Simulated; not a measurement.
# Filling a parabolic well with ω = 0.107 hartree*, 24 to 28 electrons, part 2 of 2

a radial solver, non-relativistic spin-polarised Kohn-Sham, LDA (Slater exchange, Perdew-Wang correlation), spherically averaged shells.

## (5) 27 electrons

Trying: add 1f up. Settings of this run:

```ini
kind = parabolic
xc = PW
omega = 0.107  # hartree
z = 0  # e
electrons = 27
background = 0  # e
configuration = 1s2 1p6 1d10 2s2 1f(up 7, down 0)
```

The program writes no log. Results of the run, from its result record (rounded, main fields):

```text
status: converged
energy_total [hartree]: 47.5062177
energy_kinetic [hartree]: 1.590808
energy_external [hartree]: 16.48025
energy_hartree [hartree]: 32.8966
energy_xc [hartree]: -3.461441
energy_background [hartree]: 0.0
orbitals [level, occupation, hartree, mean radius in bohr]:
  - ["1s up", 1, 2.89232, 8.4619]
  - ["1p up", 3, 2.91023, 9.64859]
  - ["1d up", 5, 2.93468, 10.3949]
  - ["2s up", 1, 2.9527, 7.57028]
  - ["1f up", 7, 2.96498, 10.9601]
  - ["1s down", 1, 2.90061, 7.86607]
  - ["1p down", 3, 2.92146, 9.40123]
  - ["1d down", 5, 2.94728, 10.3059]
  - ["2s down", 1, 2.95826, 7.93192]
r2_mean [bohr^2]: 106.6258
mag [bohr magneton]: 7
err: 8e-10
```

Trying: add 1f down. Changed: configuration = 1s2 1p6 1d10 2s2 1f(up 6, down 1).

Result:

```text
status: converged
energy_total [hartree]: 47.5174674
energy_kinetic [hartree]: 1.589304
energy_external [hartree]: 16.48514
energy_hartree [hartree]: 32.89207
energy_xc [hartree]: -3.449045
energy_background [hartree]: 0.0
orbitals [level, occupation, hartree, mean radius in bohr]:
  - ["1s up", 1, 2.89323, 8.38476]
  - ["1p up", 3, 2.91151, 9.6178]
  - ["1d up", 5, 2.93612, 10.3835]
  - ["2s up", 1, 2.95309, 7.61117]
  - ["1f up", 6, 2.96649, 10.9583]
  - ["1s down", 1, 2.89914, 7.96295]
  - ["1p down", 3, 2.91948, 9.4443]
  - ["1d down", 5, 2.94506, 10.3217]
  - ["2s down", 1, 2.95701, 7.86776]
  - ["1f down", 1, 2.97583, 10.9524]
r2_mean [bohr^2]: 106.6575
mag [bohr magneton]: 5
err: 7.3e-10
```

Trying: add 2p up. Changed: configuration = 1s2 1p6 1d10 2s2 1f(up 6, down 0) 2p(up 1, down 0).

Result:

```text
status: converged
energy_total [hartree]: 47.5355026
energy_kinetic [hartree]: 1.602106
energy_external [hartree]: 16.49377
energy_hartree [hartree]: 32.88399
energy_xc [hartree]: -3.444371
energy_background [hartree]: 0.0
orbitals [level, occupation, hartree, mean radius in bohr]:
  - ["1s up", 1, 2.89269, 8.63622]
  - ["1p up", 3, 2.90983, 9.70865]
  - ["1d up", 5, 2.93395, 10.4264]
  - ["2s up", 1, 2.95493, 7.59754]
  - ["1f up", 6, 2.96406, 10.9799]
  - ["2p up", 1, 2.99416, 8.65726]
  - ["1s down", 1, 2.90318, 8.41397]
  - ["1p down", 3, 2.92133, 9.62086]
  - ["1d down", 5, 2.94594, 10.3976]
  - ["2s down", 1, 2.96365, 7.70731]
r2_mean [bohr^2]: 106.7133
mag [bohr magneton]: 7
err: 1.1e-09
```

| candidate | configuration | above the lowest (hartree*) |
| --- | --- | --- |
| add 1f up | 1s2 1p6 1d10 2s2 1f(up 7, down 0) | lowest |
| add 1f down | 1s2 1p6 1d10 2s2 1f(up 6, down 1) | 0.0112 |
| add 2p up | 1s2 1p6 1d10 2s2 1f(up 6, down 0) 2p(up 1, down 0) | 0.0293 |

Kept: 1s2 1p6 1d10 2s2 1f(up 7, down 0).

## (6) Electron number 28

Trying: add 1f down. Settings of this run:

```ini
kind = parabolic
xc = PW
omega = 0.107  # hartree
z = 0  # e
electrons = 28
background = 0  # e
configuration = 1s2 1p6 1d10 2s2 1f(up 7, down 1)
```

The program writes no log. Results of the run, from its result record (rounded, main fields):

```text
status: converged
energy_total [hartree]: 50.5201907
energy_kinetic [hartree]: 1.645819
energy_external [hartree]: 17.50873
energy_hartree [hartree]: 34.95117
energy_xc [hartree]: -3.585521
energy_background [hartree]: 0.0
orbitals [level, occupation, hartree, mean radius in bohr]:
  - ["1s up", 1, 2.96683, 8.43195]
  - ["1p up", 3, 2.98491, 9.7083]
  - ["1d up", 5, 3.00906, 10.4873]
  - ["2s up", 1, 3.02498, 7.6837]
  - ["1f up", 7, 3.03884, 11.0666]
  - ["1s down", 1, 2.97354, 7.91207]
  - ["1p down", 3, 2.99414, 9.49455]
  - ["1d down", 5, 3.01945, 10.4117]
  - ["2s down", 1, 3.02962, 8.0077]
  - ["1f down", 1, 3.04969, 11.059]
r2_mean [bohr^2]: 109.2343
mag [bohr magneton]: 6
err: 3.1e-10
```

Trying: add 2p up. Changed: configuration = 1s2 1p6 1d10 2s2 1f(up 7, down 0) 2p(up 1, down 0).

Result:

```text
status: converged
energy_total [hartree]: 50.5358453
energy_kinetic [hartree]: 1.65858
energy_external [hartree]: 17.51642
energy_hartree [hartree]: 34.94296
energy_xc [hartree]: -3.58211
energy_background [hartree]: 0.0
orbitals [level, occupation, hartree, mean radius in bohr]:
  - ["1s up", 1, 2.96637, 8.69061]
  - ["1p up", 3, 2.98331, 9.79968]
  - ["1d up", 5, 3.00698, 10.5294]
  - ["2s up", 1, 3.02684, 7.66128]
  - ["1f up", 7, 3.0365, 11.0871]
  - ["2p up", 1, 3.06569, 8.70645]
  - ["1s down", 1, 2.97776, 8.38976]
  - ["1p down", 3, 2.99604, 9.68072]
  - ["1d down", 5, 3.02036, 10.49]
  - ["2s down", 1, 3.03612, 7.82001]
r2_mean [bohr^2]: 109.2823
mag [bohr magneton]: 8
err: 7.9e-10
```

Trying: add 2p down. Changed: configuration = 1s2 1p6 1d10 2s2 1f(up 7, down 0) 2p(up 0, down 1).

Result:

```text
status: converged
energy_total [hartree]: 50.5414965
energy_kinetic [hartree]: 1.660067
energy_external [hartree]: 17.51948
energy_hartree [hartree]: 34.93971
energy_xc [hartree]: -3.577754
energy_background [hartree]: 0.0
orbitals [level, occupation, hartree, mean radius in bohr]:
  - ["1s up", 1, 2.96855, 8.91116]
  - ["1p up", 3, 2.98456, 9.88712]
  - ["1d up", 5, 3.00778, 10.5601]
  - ["2s up", 1, 3.03119, 7.55013]
  - ["1f up", 7, 3.03711, 11.0941]
  - ["1s down", 1, 2.97464, 8.1361]
  - ["1p down", 3, 2.99413, 9.5671]
  - ["1d down", 5, 3.01905, 10.448]
  - ["2s down", 1, 3.03204, 7.99899]
  - ["2p down", 1, 3.07117, 8.77619]
r2_mean [bohr^2]: 109.3014
mag [bohr magneton]: 6
err: 1.8e-09
```

Trying: move 1f up to 1f down. Changed: configuration = 1s2 1p6 1d10 2s2 1f(up 6, down 2).

Result:

```text
status: converged
energy_total [hartree]: 50.5292102
energy_kinetic [hartree]: 1.644623
energy_external [hartree]: 17.51265
energy_hartree [hartree]: 34.94752
energy_xc [hartree]: -3.575585
energy_background [hartree]: 0.0
orbitals [level, occupation, hartree, mean radius in bohr]:
  - ["1s up", 1, 2.96774, 8.35174]
  - ["1p up", 3, 2.98619, 9.67654]
  - ["1d up", 5, 3.01051, 10.4758]
  - ["2s up", 1, 3.02543, 7.72908]
  - ["1f up", 6, 3.04036, 11.065]
  - ["1s down", 1, 2.97221, 8.0076]
  - ["1p down", 3, 2.99231, 9.53614]
  - ["1d down", 5, 3.0174, 10.4266]
  - ["2s down", 1, 3.0285, 7.94397]
  - ["1f down", 2, 3.04755, 11.0606]
r2_mean [bohr^2]: 109.2588
mag [bohr magneton]: 4
err: 4.3e-10
```

| candidate | configuration | above the lowest (hartree*) |
| --- | --- | --- |
| add 1f down | 1s2 1p6 1d10 2s2 1f(up 7, down 1) | lowest |
| add 2p up | 1s2 1p6 1d10 2s2 1f(up 7, down 0) 2p(up 1, down 0) | 0.0157 |
| add 2p down | 1s2 1p6 1d10 2s2 1f(up 7, down 0) 2p(up 0, down 1) | 0.0213 |
| move 1f up to 1f down | 1s2 1p6 1d10 2s2 1f(up 6, down 2) | 0.00902 |

Lowest: 1s2 1p6 1d10 2s2 1f(up 7, down 1).

From the same record, its empty bound levels (hartree) and its density (bohr, e/bohr³):

```text
empty: [["2p up", 3.0655], ["1g up", 3.0737], ["2d up", 3.1089], ["2p down", 3.0703], ["1g down", 3.0847], ["2d down", 3.1145]]
r: [0.4181, 1.469, 2.519, 3.57, 4.62, 5.671, 6.721, 7.772, 8.822, 9.873, 10.92, 11.97, 13.02, 14.07, 15.13, 16.18, 17.23, 18.28, 19.33, 20.38]
n: [0.003957, 0.003702, 0.003245, 0.002747, 0.002391, 0.002306, 0.002511, 0.002904, 0.003279, 0.003382, 0.003019, 0.002216, 0.001277, 0.0005571, 0.0001782, 4.243e-05, 7.461e-06, 9.738e-07, 9.582e-08, 7.003e-09]
```

## (7) Trends over these counts

| N | configuration | unpaired | chemical potential (hartree*) | addition energy (hartree*) | rms radius (bohr*) |
| --- | --- | --- | --- | --- | --- |
| 24 | 1s2 1p6 1d10 2s2 1f(up 4, down 0) | 4 | 2.705 | 0.0751 | 9.93 |
| 25 | 1s2 1p6 1d10 2s2 1f(up 5, down 0) | 5 | 2.781 | 0.0743 | 10.1 |
| 26 | 1s2 1p6 1d10 2s2 1f(up 6, down 0) | 6 | 2.855 | 0.0735 | 10.2 |
| 27 | 1s2 1p6 1d10 2s2 1f(up 7, down 0) | 7 | 2.928 | 0.0855 | 10.3 |
| 28 | 1s2 1p6 1d10 2s2 1f(up 7, down 1) | 6 | 3.014 | - | 10.5 |

Chemical potential E(N) - E(N-1); addition energy E(N+1) + E(N-1) - 2E(N).

Density of N = 28:

r (bohr*), 1000 × density and a bar:
```
     0.42       3.96 ##############################
     1.99       3.49 ##########################
     3.57       2.75 #####################
     5.14       2.31 ##################
     6.72       2.51 ###################
     8.30       3.11 ########################
     9.87       3.38 ##########################
    11.45       2.65 ####################
    13.02       1.28 ##########
    14.60       0.33 ##
    16.18       0.04 
    17.75       0.00 
    19.33       0.00 
    20.90       0.00
```

## (8) What came out

What follows sums up all 2 parts.

```
               quantity                                        value
     closed shells at N                           none in this range
largest addition energy  0.0855 hartree* at N = 27 (of N = 24 to 27)
most unpaired electrons                                  7 at N = 27
configuration at N = 28            1s2 1p6 1d10 2s2 1f(up 7, down 1)
```

No closed-shell configuration falls in this range; the second difference peaks at N = 27, where a shell is half full. The largest moment in range is 7, first at N = 27: exchange favours parallel spins in open shells. Only a few candidates are tried at each count, so a lower state may have been missed.
